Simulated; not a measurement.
# CuMo3: one candidate of a structure search, part 2 of 4

Where does this trial cell of CuMo3 go when cell and atoms are let free?

DFT PBE, scalar-relativistic, plane waves, PAW. Earlier steps stand in the parts before.

## (3) Coarse relaxation

input.yaml reads:

```yaml
crystal:
  lattice:
    - [0.0, 3.35671329, 3.35671329]
    - [3.35671329, 0.0, 3.35671329]
    - [3.35671329, 3.35671329, 0.0]
  atoms:
    - { symbol: Cu, position: [0.0, 0.0, 0.0] }
    - { symbol: Mo, position: [0.25, 0.25, 0.25] }
    - { symbol: Mo, position: [0.75, 0.75, 0.75] }
    - { symbol: Mo, position: [0.5, 0.5, 0.5] }
basis:
  ecutwfc: 420
kpoints:
  mp_grid: { grid: [4, 4, 4] }
hamiltonian:
  xc: pbe
scf:
  occupations: { method: gaussian, width: 0.1 }
  lower_state_search: "off"
output:
  forces: true
  stress: true
  eigenvalues: true
relax:
  adjacent_minimum: "off"
  f_tol: 0.04
  max_steps: 70
  cell: { stress_tol: 0.4 }
```

On the command line:

```bash
$ dft run input.yaml --threads 1 --pin off --max-ram 2560MiB --backend cpu --events-out ev --progress --plain --runs-dir out
```

Standard output:

```text
Warning: RAYON_NUM_THREADS=1 ignored (pool sized by the plan → 1); use --threads N
Engine: dft, aarch64-unknown-linux-gnu
Pseudopotentials: kind: paw
Pseudopotential: Cu, paw, valence charge 19, recommended cutoff 420 eV (normal), Cu.paw
Pseudopotential: Mo, paw, valence charge 14, recommended cutoff 420 eV (normal), Mo.paw
Functional definition: PBE
  parameter kappa = 0.804
  parameter beta = 0.06672455060314922
  exchange = pbe_x(kappa = kappa, mu = beta*pi^2/3)
  correlation = pbe_c(beta = beta)
Crystal: 4 atoms, lattice volume = 75.644 Å³
Basis set: ecut = 420 eV, 1459 PW (Γ), exchange–correlation on 64×64×64 points (8 copies of the dense FFT grid, shifted against one another)
Bands: 37, of which v1, the nominal top of the filled ones, is band 31 counted from 1 (30 counted from 0)
Symmetry: 48 space group operations
Space group: Fm-3m (ITA 225), of the structure as read, at distance tolerance 4.2e-5 Å
k-points: 8 of 64
Non-local potential: Cu, projectors of the file, l = 0: 3, l = 1: 2, l = 2: 3, l = 3: 1
Non-local potential: Mo, projectors of the file, l = 0: 3, l = 1: 2, l = 2: 2, l = 3: 1
PAW form: soft (Blöchl's): semilocal exchange-correlation on the pseudo side does not see the compensation charge
PAW one-centre angular grid: Cu, 590 points (default); XC on 64 Gauss nodes
PAW one-centre angular grid: Mo, 590 points (default); XC on 64 Gauss nodes
Initial density: superposition of atomic densities (neutral atoms: chi_scale 0, normalization atom), corrected by the library's trained network
Initial wavefunctions: pseudopotential atomic-orbital guess
Functional: x = pbe(κ = 0.804, μ = 0.2195149727645171), c = pbe(β = 0.06672455060314922)
SCF iter   1: F=—  HF=-21490.171965 eV  |F-HF|=—  |Δ(HF+E_count)|=         —  Δρ=6.58e-3  dr2=6.54e-2  ethr=1.77e-3  ⟨swp⟩=5.2  Hψ=934  notcnv=0
preconditioner: auto → none  [insulator: Δε(μ)=0.173 eV  Ē_g=3.531 eV  σ=0.100 eV  W_gap=0.58  n_scr=14 (ndim 8)  ℏωp=23.0 eV  f_vac=0.000  D(μ)=5.61/eV (n_scr^D=58)  ε∞_Penn≈43.4]
SCF iter   2: F=—  HF=-21490.168122 eV  |F-HF|=—  |Δ(HF+E_count)|=   3.84e-3  Δρ=2.41e-3  dr2=6.66e-3  ethr=1.07e-4  ⟨swp⟩=2.2  Hψ=473  notcnv=0
SCF iter   3: F=—  HF=-21490.167682 eV  |F-HF|=—  |Δ(HF+E_count)|=   4.39e-4  Δρ=9.56e-4  dr2=4.83e-4  ethr=1.09e-5  ⟨swp⟩=2.1  Hψ=388  notcnv=0
SCF iter   4: F=—  HF=-21490.167599 eV  |F-HF|=—  |Δ(HF+E_count)|=   8.31e-5  Δρ=2.36e-4  dr2=1.43e-5  ethr=7.92e-7  ⟨swp⟩=2.1  Hψ=436  notcnv=0
SCF iter   5: F=—  HF=-21490.167595 eV  |F-HF|=—  |Δ(HF+E_count)|=   4.36e-6  Δρ=7.59e-5  dr2=1.66e-6  ethr=2.35e-8  ⟨swp⟩=2.0  Hψ=477  notcnv=0
SCF iter   6: F=-21490.167596 eV  HF=-21490.167596 eV  |F-HF|=2.96e-8  |Δ(HF+E_count)|=   8.87e-7  Δρ=7.33e-6  dr2=3.85e-8  ethr=1.64e-10  ⟨swp⟩=5.1  Hψ=1189  notcnv=0
SCF 1 converged in 6 iterations: F = -21490.167596 eV  dr2 = 3.85e-8
relax step   1: F+E_penalty+E_count = -21490.16759583 eV  Δ(F+E_penalty+E_count) = +0.000e0 eV  max|allowed force component| = 2.082e-17 eV/Å  Δτ_max = 0.0000 Å  P = -30.976 GPa  Ω = 75.644 Å³  (6 SCF iters, dr2 threshold 1.00e-7 eV, accepted)
Crystal: 4 atoms, lattice volume = 65.111 Å³
Basis set: ecut = 420 eV, 1243 PW (Γ), exchange–correlation on 64×64×64 points (8 copies of the dense FFT grid, shifted against one another)
Initial density: handed on by an earlier stage of this run
Initial wavefunctions: those handed on with the density
iter 1 solved again at ethr=1.33e-3 eV; its pass at ethr=3.10e-3 eV (dr2=8.11e-1 eV) is discarded
SCF iter   1: F=—  HF=-21491.873715 eV  |F-HF|=—  |Δ(HF+E_count)|=         —  Δρ=4.14e-2  dr2=8.13e-1  ethr=1.33e-3  ⟨swp⟩=1.0  Hψ=1511  notcnv=0
preconditioner: auto → none  [insulator: Δε(μ)=0.197 eV  Ē_g=4.063 eV  σ=0.100 eV  W_gap=0.61  n_scr=14 (ndim 8)  ℏωp=24.8 eV  f_vac=0.000  D(μ)=4.99/eV (n_scr^D=58)  ε∞_Penn≈38.2]
SCF iter   2: F=—  HF=-21491.789898 eV  |F-HF|=—  |Δ(HF+E_count)|=   8.38e-2  Δρ=5.96e-3  dr2=2.83e-2  ethr=1.33e-3  ⟨swp⟩=2.0  Hψ=446  notcnv=0
SCF iter   3: F=—  HF=-21491.782254 eV  |F-HF|=—  |Δ(HF+E_count)|=   7.64e-3  Δρ=4.18e-3  dr2=8.35e-3  ethr=4.64e-5  ⟨swp⟩=2.0  Hψ=614  notcnv=0
SCF iter   4: F=—  HF=-21491.781536 eV  |F-HF|=—  |Δ(HF+E_count)|=   7.18e-4  Δρ=6.25e-4  dr2=1.04e-4  ethr=1.37e-5  ⟨swp⟩=2.0  Hψ=319  notcnv=0  defer=1
SCF iter   5: F=—  HF=-21491.781591 eV  |F-HF|=—  |Δ(HF+E_count)|=   5.48e-5  Δρ=1.82e-4  dr2=1.14e-5  ethr=1.71e-7  ⟨swp⟩=2.0  Hψ=377  notcnv=0  defer=1
SCF iter   6: F=—  HF=-21491.781593 eV  |F-HF|=—  |Δ(HF+E_count)|=   2.50e-6  Δρ=3.99e-5  dr2=9.32e-7  ethr=1.87e-8  ⟨swp⟩=2.4  Hψ=422  notcnv=0  defer=1
SCF iter   7: F=-21491.781593 eV  HF=-21491.781593 eV  |F-HF|=3.04e-8  |Δ(HF+E_count)|=   7.05e-8  Δρ=7.82e-6  dr2=3.52e-8  ethr=6.56e-10  ⟨swp⟩=6.5  Hψ=993  notcnv=0
SCF 2 converged in 7 iterations: F = -21491.781593 eV  dr2 = 3.52e-8
relax step   2: F+E_penalty+E_count = -21491.78159314 eV  Δ(F+E_penalty+E_count) = -1.614e0 eV  max|allowed force component| = 1.318e-16 eV/Å  Δτ_max = 0.0000 Å  P = -15.422 GPa  Ω = 65.111 Å³  energy of the carried Pulay correction = +2.707e-3 eV  (7 SCF iters, dr2 threshold 4.00e-7 eV, accepted)
Crystal: 4 atoms, lattice volume = 57.244 Å³
Basis set: ecut = 420 eV, 1139 PW (Γ), exchange–correlation on 64×64×64 points (8 copies of the dense FFT grid, shifted against one another)
iter 1 solved again at ethr=1.07e-3 eV; its pass at ethr=3.10e-3 eV (dr2=6.52e-1 eV) is discarded
SCF iter   1: F=—  HF=-21492.028000 eV  |F-HF|=—  |Δ(HF+E_count)|=         —  Δρ=3.90e-2  dr2=6.54e-1  ethr=1.07e-3  ⟨swp⟩=1.0  Hψ=1453  notcnv=0
preconditioner: auto → Kerker (q_TF=auto, 2.757 Å⁻¹)  [metal: Δε(μ)=0.072 eV  Ē_g=4.712 eV  σ=0.100 eV  W_gap=0.36  n_scr=14 (ndim 8)  ℏωp=26.4 eV  f_vac=0.000  D(μ)=5.26/eV (n_scr^D=58)]
SCF iter   2: F=—  HF=-21491.965784 eV  |F-HF|=—  |Δ(HF+E_count)|=   6.22e-2  Δρ=8.83e-3  dr2=4.53e-2  ethr=1.07e-3  ⟨swp⟩=2.0  Hψ=426  notcnv=0
SCF iter   3: F=—  HF=-21491.957126 eV  |F-HF|=—  |Δ(HF+E_count)|=   8.66e-3  Δρ=5.42e-3  dr2=1.76e-2  ethr=7.43e-5  ⟨swp⟩=1.6  Hψ=392  notcnv=0
SCF iter   4: F=—  HF=-21491.955637 eV  |F-HF|=—  |Δ(HF+E_count)|=   1.49e-3  Δρ=9.16e-4  dr2=3.80e-4  ethr=2.89e-5  ⟨swp⟩=2.0  Hψ=346  notcnv=0  defer=1
SCF iter   5: F=—  HF=-21491.956019 eV  |F-HF|=—  |Δ(HF+E_count)|=   3.83e-4  Δρ=2.51e-4  dr2=2.08e-5  ethr=6.24e-7  ⟨swp⟩=2.0  Hψ=519  notcnv=0  defer=1
SCF iter   6: F=—  HF=-21491.956025 eV  |F-HF|=—  |Δ(HF+E_count)|=   5.91e-6  Δρ=4.22e-5  dr2=6.44e-7  ethr=3.42e-8  ⟨swp⟩=2.0  Hψ=375  notcnv=0  defer=1
SCF iter   7: F=-21491.956025 eV  HF=-21491.956025 eV  |F-HF|=1.46e-8  |Δ(HF+E_count)|=   5.47e-9  Δρ=7.43e-6  dr2=3.10e-8  ethr=6.56e-10  ⟨swp⟩=6.6  Hψ=1152  notcnv=0
SCF 3 converged in 7 iterations: F = -21491.956025 eV  dr2 = 3.10e-8
relax step   3: F+E_penalty+E_count = -21491.95602533 eV  Δ(F+E_penalty+E_count) = -1.744e-1 eV  max|allowed force component| = 1.156e-16 eV/Å  Δτ_max = 0.0000 Å  P = +11.576 GPa  Ω = 57.244 Å³  energy of the carried Pulay correction = +5.010e-3 eV  (7 SCF iters, dr2 threshold 4.00e-7 eV, accepted)
Crystal: 4 atoms, lattice volume = 60.106 Å³
Basis set: ecut = 420 eV, 1211 PW (Γ), exchange–correlation on 64×64×64 points (8 copies of the dense FFT grid, shifted against one another)
iter 1 solved again at ethr=1.57e-4 eV; its pass at ethr=3.10e-3 eV (dr2=9.58e-2 eV) is discarded
SCF iter   1: F=—  HF=-21492.061373 eV  |F-HF|=—  |Δ(HF+E_count)|=         —  Δρ=1.43e-2  dr2=9.57e-2  ethr=1.57e-4  ⟨swp⟩=1.0  Hψ=1253  notcnv=0
preconditioner: auto → Kerker (q_TF=auto, 2.735 Å⁻¹)  [metal: Δε(μ)=0.122 eV  Ē_g=4.654 eV  σ=0.100 eV  W_gap=0.48  n_scr=14 (ndim 8)  ℏωp=25.8 eV  f_vac=0.000  D(μ)=5.53/eV (n_scr^D=64)]
SCF iter   2: F=—  HF=-21492.051010 eV  |F-HF|=—  |Δ(HF+E_count)|=   1.04e-2  Δρ=2.40e-3  dr2=3.79e-3  ethr=1.57e-4  ⟨swp⟩=2.0  Hψ=397  notcnv=0
SCF iter   3: F=—  HF=-21492.049632 eV  |F-HF|=—  |Δ(HF+E_count)|=   1.38e-3  Δρ=1.94e-3  dr2=2.52e-3  ethr=6.21e-6  ⟨swp⟩=2.0  Hψ=374  notcnv=0
SCF iter   4: F=—  HF=-21492.049444 eV  |F-HF|=—  |Δ(HF+E_count)|=   1.88e-4  Δρ=5.26e-4  dr2=6.11e-5  ethr=4.13e-6  ⟨swp⟩=2.0  Hψ=360  notcnv=0
SCF iter   5: F=—  HF=-21492.049544 eV  |F-HF|=—  |Δ(HF+E_count)|=   9.99e-5  Δρ=1.06e-4  dr2=5.23e-6  ethr=1.00e-7  ⟨swp⟩=2.0  Hψ=532  notcnv=0
SCF iter   6: F=—  HF=-21492.049545 eV  |F-HF|=—  |Δ(HF+E_count)|=   1.40e-6  Δρ=2.36e-5  dr2=2.47e-7  ethr=6.56e-10  ⟨swp⟩=3.0  Hψ=1079  notcnv=0
SCF iter   7: F=-21492.049545 eV  HF=-21492.049545 eV  |F-HF|=1.38e-9  |Δ(HF+E_count)|=   2.12e-9  Δρ=2.74e-6  dr2=3.80e-9  ethr=4.05e-10  ⟨swp⟩=3.9  Hψ=852  notcnv=0
SCF 4 converged in 7 iterations: F = -21492.049545 eV  dr2 = 3.80e-9
relax step   4: F+E_penalty+E_count = -21492.04954493 eV  Δ(F+E_penalty+E_count) = -9.352e-2 eV  max|allowed force component| = 1.503e-16 eV/Å  Δτ_max = 0.0000 Å  P = -0.502 GPa  Ω = 60.106 Å³  energy of the carried Pulay correction = +4.141e-3 eV  (7 SCF iters, dr2 threshold 4.00e-7 eV, accepted)
Crystal: 4 atoms, lattice volume = 59.972 Å³
iter 1 solved again at ethr=3.35e-7 eV; its pass at ethr=3.10e-3 eV (dr2=2.04e-4 eV) is discarded
SCF iter   1: F=—  HF=-21492.049820 eV  |F-HF|=—  |Δ(HF+E_count)|=         —  Δρ=6.61e-4  dr2=2.00e-4  ethr=3.35e-7  ⟨swp⟩=2.2  Hψ=1182  notcnv=0
preconditioner: auto → Kerker (q_TF=auto, 2.736 Å⁻¹)  [metal: Δε(μ)=0.117 eV  Ē_g=4.598 eV  σ=0.100 eV  W_gap=0.48  n_scr=14 (ndim 8)  ℏωp=25.8 eV  f_vac=0.000  D(μ)=5.31/eV (n_scr^D=58)]
SCF iter   2: F=—  HF=-21492.049799 eV  |F-HF|=—  |Δ(HF+E_count)|=   2.11e-5  Δρ=1.18e-4  dr2=8.83e-6  ethr=3.27e-7  ⟨swp⟩=2.0  Hψ=344  notcnv=0
SCF iter   3: F=—  HF=-21492.049796 eV  |F-HF|=—  |Δ(HF+E_count)|=   2.81e-6  Δρ=9.22e-5  dr2=5.41e-6  ethr=1.45e-8  ⟨swp⟩=2.0  Hψ=423  notcnv=0
iter 4 did not close the SCF: its close was put off for the readings that it lacked (scf_convergence_deferred on its scf_iter line)
SCF iter   4: F=-21492.049796 eV  HF=-21492.049796 eV  |F-HF|=1.24e-7  |Δ(HF+E_count)|=   4.27e-7  Δρ=2.14e-5  dr2=1.08e-7  ethr=8.86e-9  ⟨swp⟩=2.0  Hψ=356  notcnv=0
iter 5 did not close the SCF: its close was put off for the readings that it lacked (scf_convergence_deferred on its scf_iter line)
SCF iter   5: F=-21492.049796 eV  HF=-21492.049796 eV  |F-HF|=1.23e-9  |Δ(HF+E_count)|=   1.83e-7  Δρ=4.19e-6  dr2=7.50e-9  ethr=1.76e-10  ⟨swp⟩=2.0  Hψ=532  notcnv=0
SCF iter   6: F=-21492.049796 eV  HF=-21492.049796 eV  |F-HF|=3.13e-10  |Δ(HF+E_count)|=   3.29e-9  Δρ=8.01e-7  dr2=2.00e-10  ethr=1.23e-11  ⟨swp⟩=1.2  Hψ=701  notcnv=0
SCF 5 converged in 6 iterations: F = -21492.049796 eV  dr2 = 2.00e-10
relax step   5: F+E_penalty+E_count = -21492.04979574 eV  Δ(F+E_penalty+E_count) = -2.508e-4 eV  max|allowed force component| = 9.946e-17 eV/Å  Δτ_max = 0.0000 Å  P = -0.002 GPa  Ω = 59.972 Å³  energy of the carried Pulay correction = +4.181e-3 eV  (6 SCF iters, dr2 threshold 4.00e-7 eV, accepted)
Basis set: ecut = 420 eV, 1211 PW (Γ), exchange–correlation on 60×60×60 points (8 copies of the dense FFT grid, shifted against one another)
Initial wavefunctions: pseudopotential atomic-orbital guess (no wavefunctions were taken with the density)
iter 1 solved again at ethr=4.09e-8 eV; its pass at ethr=3.10e-3 eV (dr2=2.49e-5 eV) is discarded
SCF iter   1: F=—  HF=-21492.045053 eV  |F-HF|=—  |Δ(HF+E_count)|=         —  Δρ=4.52e-4  dr2=1.87e-5  ethr=4.09e-8  ⟨swp⟩=3.0  Hψ=1801  notcnv=0
preconditioner: auto → Kerker (q_TF=auto, 2.736 Å⁻¹)  [metal: Δε(μ)=0.117 eV  Ē_g=4.601 eV  σ=0.100 eV  W_gap=0.48  n_scr=14 (ndim 8)  ℏωp=25.8 eV  f_vac=0.000  D(μ)=5.32/eV (n_scr^D=58)]
SCF iter   2: F=—  HF=-21492.045063 eV  |F-HF|=—  |Δ(HF+E_count)|=   9.21e-6  Δρ=3.52e-4  dr2=3.43e-5  ethr=3.07e-8  ⟨swp⟩=2.0  Hψ=531  notcnv=0
SCF iter   3: F=—  HF=-21492.045061 eV  |F-HF|=—  |Δ(HF+E_count)|=   1.85e-6  Δρ=9.67e-5  dr2=2.39e-6  ethr=3.07e-8  ⟨swp⟩=1.8  Hψ=385  notcnv=0
SCF iter   4: F=—  HF=-21492.045070 eV  |F-HF|=—  |Δ(HF+E_count)|=   9.21e-6  Δρ=8.39e-6  dr2=2.25e-8  ethr=3.91e-9  ⟨swp⟩=2.1  Hψ=509  notcnv=0
SCF iter   5: F=—  HF=-21492.045070 eV  |F-HF|=—  |Δ(HF+E_count)|=   6.96e-8  Δρ=5.02e-6  dr2=7.32e-9  ethr=3.68e-11  ⟨swp⟩=2.0  Hψ=539  notcnv=0
SCF iter   6: F=-21492.045070 eV  HF=-21492.045070 eV  |F-HF|=4.07e-10  |Δ(HF+E_count)|=   1.16e-9  Δρ=1.13e-6  dr2=6.92e-10  ethr=4.20e-12  ⟨swp⟩=4.0  Hψ=901  notcnv=0
SCF 6 converged in 6 iterations: F = -21492.045070 eV  dr2 = 6.92e-10
relax step   6: F+E_penalty+E_count = -21492.04507005 eV  Δ(F+E_penalty+E_count) = +4.726e-3 eV  max|allowed force component| = 9.714e-17 eV/Å  Δτ_max = 0.0000 Å  P = -0.001 GPa  Ω = 59.972 Å³  stress off target by 1.47e-3 GPa  SCF on the basis re-selected at this cell (its energy is not comparable with the rows above)  (6 SCF iters)
basis re-selected at this cell: Δ(F+E_penalty+E_count) = +4.726e-3 eV, ΔP = +0.000 GPa vs the last step (what re-selecting the basis moved, of the pressure what is left beyond the Pulay correction that the steps carried, after the strain that the cell walked since its last selection, with what the two solves' SCF thresholds leave and, on support functions, any second-order correction that the steps lacked; it is no measure of the basis error at this ecutwfc). The dense FFT grid was sized anew with the basis: this SCF ran on 30×30×30 points, the steps before it on 32×32×32, so part of this shift can come from that change (see relax.cell in the input reference). This SCF's stress stands 1.47e-3 GPa from its target on what of the cell is left free (relax.cell.stress_tol is 4.00e-1 GPa) and its largest allowed force component is 9.71e-17 eV/Å (relax.f_tol is 4.00e-2 eV/Å): within both
SCF converged after 6 iterations
Free energy (F): -21492.045070 eV
Harris-Foulkes:  -21492.045070 eV  (|F-HF|=4.07e-10)
Internal energy: -21492.018466 eV  (E = F + TS)
E sigma→0 (E₀):  -21492.031768 eV
Entropy (-TS):   -0.026604 eV (-6.651 meV/atom)
Fermi energy:    19.614636 eV
--- Per-component energies (eV) ---
  E_band       = -529.018467
  E_kinetic    = 1620.888552
  E_local      = -6911.518360  (includes V_loc(G=0)·N_el)
  E_nonlocal   = 813.332168
  E_hartree    = 2812.298914
  E_xc         = -639.861842
  E_vxc        = -802.380277  (∫ρ·V_xc dr)
  E_paw        = -11261.475667  (= ΣΔE_a)
  E_vpaw       = -873.936522  (= ΣTr[D̂ρ^β])
  E_aug_tail   = 0.000382  (compensation charges beyond the density's cutoff)
  E_ewald      = -7925.682614
  E_smearing   = -0.026604  (= −TS)
  E_closure    = -0.000000  (closes the sum)
  Σ components = -21492.045070   (vs F -21492.045070, Δ=0.00e0)
--- Forces (eV/Å), atoms counted from 1 ---
  atom   1  Cu    -0.00000000     0.00000000     0.00000000
  atom   2  Mo    -0.00000000    -0.00000000    -0.00000000
  atom   3  Mo     0.00000000     0.00000000    -0.00000000
  atom   4  Mo     0.00000000    -0.00000000    -0.00000000
  max |Σ_I F_I| component: 5.55e-17 eV/Å
--- Stress (GPa, compression-positive) ---
       -0.001475       0.000000      -0.000000
        0.000000      -0.001475      -0.000000
       -0.000000       0.000000      -0.001475
  P = ⅓ Tr σ = -0.0015 GPa (-0.015 kbar)
--- Band table (eV; the first three rows and the last of 8) ---
  k-point 0: bands = ["-93.4154", "-50.7692", "-50.7692", "-50.7692", "-41.4049", "-41.2185", "-40.9885", "-15.6124", "-15.6124", "-15.6124", "-15.4723", "-15.4723", "-15.4723", "-14.8485", "-14.8485", "-14.8485", "12.0245", "14.6202", "14.6202", "16.1669", "16.1669", "16.1669", "16.6639", "16.6639", "16.6639", "17.7377", "17.7377", "17.9995", "17.9995", "17.9995", "21.9795", "21.9795", "22.1549", "22.1549", "22.1549", "22.4402", "22.4402"]
  k-point 1: bands = ["-93.4154", "-50.7693", "-50.7692", "-50.7692", "-41.3634", "-41.2294", "-41.0204", "-15.7078", "-15.7037", "-15.7037", "-15.3965", "-15.3965", "-15.2989", "-14.9310", "-14.8315", "-14.8315", "12.9338", "15.1245", "15.1245", "15.6778", "16.0494", "16.0494", "16.5854", "16.6166", "16.6166", "17.5281", "17.5281", "18.2110", "18.4327", "18.4327", "20.1906", "20.8623", "20.8623", "21.8361", "21.8361", "22.5347", "22.5347"]
  k-point 2: bands = ["-93.4154", "-50.7694", "-50.7692", "-50.7692", "-41.2990", "-41.2555", "-41.0600", "-15.7605", "-15.7605", "-15.6685", "-15.3569", "-15.3569", "-15.3547", "-14.9182", "-14.8129", "-14.8129", "14.6548", "15.3434", "16.0134", "16.0435", "16.0435", "16.1000", "16.1000", "16.2771", "16.2771", "17.0293", "17.0310", "17.0310", "19.0473", "19.0473", "19.8779", "19.8779", "20.4759", "21.7310", "21.7310", "22.1563", "22.1563"]
  k-point 7: bands = ["-93.4154", "-50.7693", "-50.7693", "-50.7692", "-41.2550", "-41.2550", "-41.1053", "-15.9389", "-15.6899", "-15.6899", "-15.5098", "-15.1971", "-15.1941", "-14.8902", "-14.8902", "-14.7930", "14.3661", "15.1920", "15.1920", "15.3653", "16.1353", "16.4035", "16.4873", "16.4873", "17.3477", "17.7731", "18.0311", "18.1314", "18.1314", "19.0825", "19.0825", "20.5949", "20.7783", "21.4166", "21.9120", "21.9387", "21.9387"]
--- Relaxed structure (5 steps of the walk, 5 accepted, 1 SCFs on fresh bases) ---
  F+E_penalty+E_count = -21492.04507005 eV   max|allowed force component| = 9.714e-17 eV/Å   (the final SCF, on the basis selected at the relaxed cell)
  cell:  # Å, volume = 59.9721 Å³
    - [-1.75153450146058e-33, 3.106751159845743, 3.106751159845743]
    - [3.106751159845743, -4.617677253284418e-34, 3.106751159845743]
    - [3.106751159845743, 3.106751159845743, -7.897826650988165e-34]
  atoms:
    - { symbol: Cu, position: [5.631088367759399e-36, -2.365430652659131e-35, -2.1618523335593712e-35] }
    - { symbol: Mo, position: [0.25, 0.25, 0.25] }
    - { symbol: Mo, position: [0.75, 0.75, 0.75] }
    - { symbol: Mo, position: [0.5, 0.5, 0.5] }
```

It took 9.6 s on 1 thread of Arm Neoverse V1, shared host; peak memory 0.34 GiB.

The steps of the relaxation:

| step | energy from step 1 (eV/cell) | largest force component (eV/Å) | pressure (GPa) | volume (Å³) |
| --- | --- | --- | --- | --- |
| 1 | 0.0000 | 0.0000 | -30.98 | 75.64 |
| 2 | -1.6140 | 0.0000 | -15.42 | 65.11 |
| 3 | -1.7884 | 0.0000 | 11.58 | 57.24 |
| 4 | -1.8819 | 0.0000 | -0.50 | 60.11 |
| 5 | -1.8822 | 0.0000 | 0.00 | 59.97 |
| 6 | -1.8775 | 0.0000 | 0.00 | 59.97 |

Step 1 is the start. Step 6 repeats the geometry before it on a plane-wave basis chosen anew for that cell, so its energy need not be comparable with the rows above.

Lengths and angles in the start's conventional setting:

|  | before | after | change |
| --- | --- | --- | --- |
| a (Å) | 6.713 | 6.214 | -7.4 % |
| b (Å) | 6.713 | 6.214 | -7.4 % |
| c (Å) | 6.713 | 6.214 | -7.4 % |
| volume (Å³/atom) | 18.91 | 14.99 | -20.7 % |
| shortest distance (Å) | 2.907 | 2.691 | -7.4 % |
| space group (0.01 Å) | Fm-3m | Fm-3m | same |

The run keeps the 48 symmetry operations of the start, so it could not have lowered the symmetry.

[end of part 2 of 4]
